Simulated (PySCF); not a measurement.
**CH3FO2Se (SMILES O=[SeH](=O)CF) at 6 levels**

Wanted: a comparison of 6 runs (HF/STO-3G, HF/def2-SVP, B3LYP/6-31G*, PBE0/def2-SVP, M06-2X/pcseg-2, PBE0/cc-pVTZ) of CH3FO2Se. 

The calculation is run with PySCF 2.14.0.

1 further run of the same task is left out (set aside as unsound or not needed).

### 1 The structure to begin with

CH3FO2Se: 8 atoms, total charge 0, spin state singlet. As SMILES, `O=[SeH](=O)CF`. Geometry: a GFN2-xTB relaxation, a rough one for these elements and not checked as a minimum. This is one conformer, not always the lowest.

Bond lengths: O1–Se2 1.565 Å, Se2–O3 1.568 Å, Se2–C4 1.970 Å, C4–F5 1.349 Å, Se2–H6 1.481 Å, C4–H7 1.097 Å, C4–H8 1.093 Å. Some angles: O1–Se2–O3 114.9°, O1–Se2–C4 111.8°, O3–Se2–C4 109.4°, Se2–C4–F5 107.1°, O1–Se2–H6 109.7°, O3–Se2–H6 110.6°, C4–Se2–H6 99.5°, Se2–C4–H7 109.0°, Se2–C4–H8 109.4°, F5–C4–H7 109.7°.

### 2 Energy and gradient at HF/STO-3G (run 1)

File calc.py:

```python
import pyscf.grad
from pyscf import gto, scf

system = gto.M(
    atom='''
O     -0.591371    -1.353025     3.729167
Se     1.012100    -0.326223     1.465445
O      3.409047    -1.936761     0.805496
C     -1.055336     0.125591    -1.597442
F     -2.115605     2.438673    -1.449779
H      1.719027     2.338668     1.944094
H     -2.538639    -1.321618    -1.631401
H      0.160778     0.034714    -3.265560
''',
    max_memory=1860,
    unit='bohr',
    verbose=3,
    basis='sto-3g',
)

mf = scf.RHF(system)
mf.conv_tol = 1e-10
mf.kernel()
if not mf.converged:
    mf = mf.newton().run(mf.mo_coeff, mf.mo_occ)

e_final = mf.e_tot
print(f'total energy: {e_final:.8f} hartree')
grad = mf.Gradients().kernel()
mf.analyze()
```

The run is started by

```bash
$ OMP_NUM_THREADS=1 python calc.py
```

Standard output:

```text
converged SCF energy = -2657.99166767493
[... 15 lines left out ...]
MO #6   energy= -25.9885722570994  occ= 2
[... 6 lines left out ...]
MO #13  energy= -6.38176577352042  occ= 2
[... 6 lines left out ...]
MO #20  energy= -1.28236801817628  occ= 2
[... 6 lines left out ...]
MO #27  energy= -0.5289507706931   occ= 2
[... 6 lines left out ...]
MO #34  energy= -0.27445054930717  occ= 2
[... 6 lines left out ...]
MO #41  energy= 0.669309959579542  occ= 0
[... 9 lines left out ...]
Dipole moment(X, Y, Z, Debye): -0.79249,  2.39854, -2.36883
```

Wall time 5.1 s (1 thread of Intel Xeon at 2.70GHz, shared host); peak memory 0.12 GiB.

### 3 Energy and forces at HF/def2-SVP (run 2)

File input.xyz:

```xyz
8
CH3FO2Se
O     -0.312940    -0.715990     1.973390
Se     0.535580    -0.172630     0.775480
O      1.803990    -1.024890     0.426250
C     -0.558460     0.066460    -0.845330
F     -1.119530     1.290490    -0.767190
H      0.909670     1.237570     1.028770
H     -1.343390    -0.699370    -0.863300
H      0.085080     0.018370    -1.728060
```

File calc.py:

```python
# O=[SeH](=O)CF
from pyscf import gto

system = gto.M(
    atom='input.xyz',
    charge=0,
    verbose=4,
    spin=0,
    max_memory=1860,
    basis='def2-svp',
)

mf = system.RHF()
mf.conv_tol = 1e-10
mf.kernel()
if not mf.converged:
    mf = mf.newton().run(mf.mo_coeff, mf.mo_occ)

etot = mf.e_tot
print('E(%s) = %.9f' % ('HF', etot))
grad = mf.nuc_grad_method().kernel()
mf.analyze()
```

The run is started by

```bash
$ OMP_NUM_THREADS=1 python calc.py
```

Standard output:

```text
PySCF version 2.14.0

[... 95 lines left out ...]
MO #8   energy= -20.5431017003042  occ= 2
[... 18 lines left out ...]
MO #27  energy= -0.669657177438921 occ= 2
[... 18 lines left out ...]
MO #46  energy= 0.64924759353394   occ= 0
[... 18 lines left out ...]
MO #65  energy= 1.45290185209757   occ= 0
[... 18 lines left out ...]
MO #84  energy= 2.98520761892135   occ= 0
[... 18 lines left out ...]
MO #103 energy= 4.16683317194874   occ= 0
[... 114 lines left out ...]
Dipole moment(X, Y, Z, Debye): -1.04759,  2.63273, -3.36463
```

Run time: 12 s. Hardware: 1 thread of Intel Xeon at 2.70GHz, shared host; peak memory 0.23 GiB.

Run 3 isn't shown in full; the table further down has it.

### 4 Energy and gradient at PBE0/def2-SVP (run 4)

File calc.py:

```python
from pyscf import gto, dft

molecule = gto.Mole()
molecule.atom = '''
O       -0.312940      -0.715990       1.973390
Se       0.535580      -0.172630       0.775480
O        1.803990      -1.024890       0.426250
C       -0.558460       0.066460      -0.845330
F       -1.119530       1.290490      -0.767190
H        0.909670       1.237570       1.028770
H       -1.343390      -0.699370      -0.863300
H        0.085080       0.018370      -1.728060
'''
molecule.spin = 0
molecule.max_memory = 1860
molecule.charge = 0
molecule.verbose = 4
molecule.basis = 'def2-svp'
molecule.build()

mf = dft.RKS(molecule, xc='pbe0')
mf.conv_tol = 1e-10
mf.grids.level = 5
mf.kernel()
if not mf.converged:
    mf = mf.newton().run(mf.mo_coeff, mf.mo_occ)

e_tot = mf.e_tot
print(f'total energy: {e_tot:.8f} hartree')
grad = mf.nuc_grad_method().kernel()
dip = mf.dip_moment()
pop, q = mf.mulliken_pop()
```

The run is started by

```bash
$ OMP_NUM_THREADS=1 python calc.py
```

Standard output:

```text
PySCF version 2.14.0

[... 79 lines left out ...]
converged SCF energy = -2690.48819817632
total energy: -2690.48819818 hartree
[... 12 lines left out ...]
Dipole moment(X, Y, Z, Debye): -0.97043,  2.23231, -2.89331
[... 112 lines left out ...]
charge of    7H =      0.09485
```

Run time: 50 s. Hardware: 1 thread of Intel Xeon at 2.70GHz, shared host; peak memory 1 GiB.

Run 5 isn't shown in full; the table further down has it.

### 5 Energy and forces at PBE0/cc-pVTZ (run 6)

File start.xyz:

```xyz
8
CH3FO2Se
O     -0.312940    -0.715990     1.973390
Se     0.535580    -0.172630     0.775480
O      1.803990    -1.024890     0.426250
C     -0.558460     0.066460    -0.845330
F     -1.119530     1.290490    -0.767190
H      0.909670     1.237570     1.028770
H     -1.343390    -0.699370    -0.863300
H      0.085080     0.018370    -1.728060
```

File run.py:

```python
from pyscf import gto, dft

molecule = gto.M(
    atom='start.xyz',
    spin=0,
    charge=0,
    basis='cc-pvtz',
    max_memory=1860,
    verbose=3,
)

myscf = dft.RKS(molecule, xc='pbe0')
myscf.grids.level = 5
myscf.conv_tol = 1e-10
myscf.kernel()
if not myscf.converged:
    myscf = myscf.newton().run(myscf.mo_coeff, myscf.mo_occ)

energy = myscf.e_tot
print('Final energy', energy)
grad = myscf.nuc_grad_method().kernel()
myscf.analyze()
```

The run is started by

```bash
$ OMP_NUM_THREADS=1 python run.py
```

Standard output:

```text
converged SCF energy = -2691.18737187754
[... 39 lines left out ...]
MO #30  energy= -0.418709666053005 occ= 2
[... 34 lines left out ...]
MO #65  energy= 0.770987659833242  occ= 0
[... 34 lines left out ...]
MO #100 energy= 1.83324173743147   occ= 0
[... 34 lines left out ...]
MO #135 energy= 3.52003198274216   occ= 0
[... 34 lines left out ...]
MO #170 energy= 5.25574720924046   occ= 0
[... 34 lines left out ...]
MO #205 energy= 11.5399436095193   occ= 0
[... 9 lines left out ...]
Dipole moment(X, Y, Z, Debye): -1.03065,  2.31116, -2.95587
```

Run time: 6 min. Hardware: 1 thread of Intel Xeon at 2.70GHz, shared host; peak memory 1.7 GiB.

### 6 Overview of the runs

| run | level | integration grid | energy (Eh) | dipole moment (D) | HOMO energy (eV) | LUMO energy (eV) | wall time |
| --- | --- | --- | --- | --- | --- | --- | --- |
| 1 | HF/STO-3G | – | -2657.991668 | 3.46 | -7.47 | 8.56 | 5.1 s |
| 2 | HF/def2-SVP | – | -2687.895268 | 4.40 | -12.42 | 3.21 | 12 s |
| 3 | B3LYP/6-31G* (spherical functions) | 5 | -2691.305771 | 3.88 | -8.15 | -0.27 | 49 s |
| 4 | PBE0/def2-SVP | 5 | -2690.488198 | 3.78 | -8.52 | -0.33 | 50 s |
| 5 | M06-2X/pcseg-2 | 5 | -2691.702488 | 4.04 | -10.37 | 0.07 | 9.7 min |
| 6 | PBE0/cc-pVTZ | 5 | -2691.187372 | 3.89 | -8.73 | -0.54 | 6 min |

### 7 Summary of results

| quantity | value |
| --- | --- |
| run 6: total energy | -2691.18737 Eh |
| run 6: dipole moment | 3.89 D |
| run 6: HOMO energy | -8.73 eV |
| run 6: LUMO energy | -0.54 eV |
| run 6: HOMO–LUMO gap | 8.19 eV |
| run 6: largest force on an atom | 2.124 eV/Å |

What this shows: The dipole moment (its size) runs from 3.46 D (HF/STO-3G) to 4.40 D (HF/def2-SVP). The HOMO–LUMO gap runs from 7.87 eV (B3LYP/6-31G*) to 16.02 eV (HF/STO-3G). The two ends differ in method and basis. Totals of different functionals can't be ranked against each other. In run 1 the basis is minimal, so the values are rough. All runs together took 18 min, the longest 9.7 min.
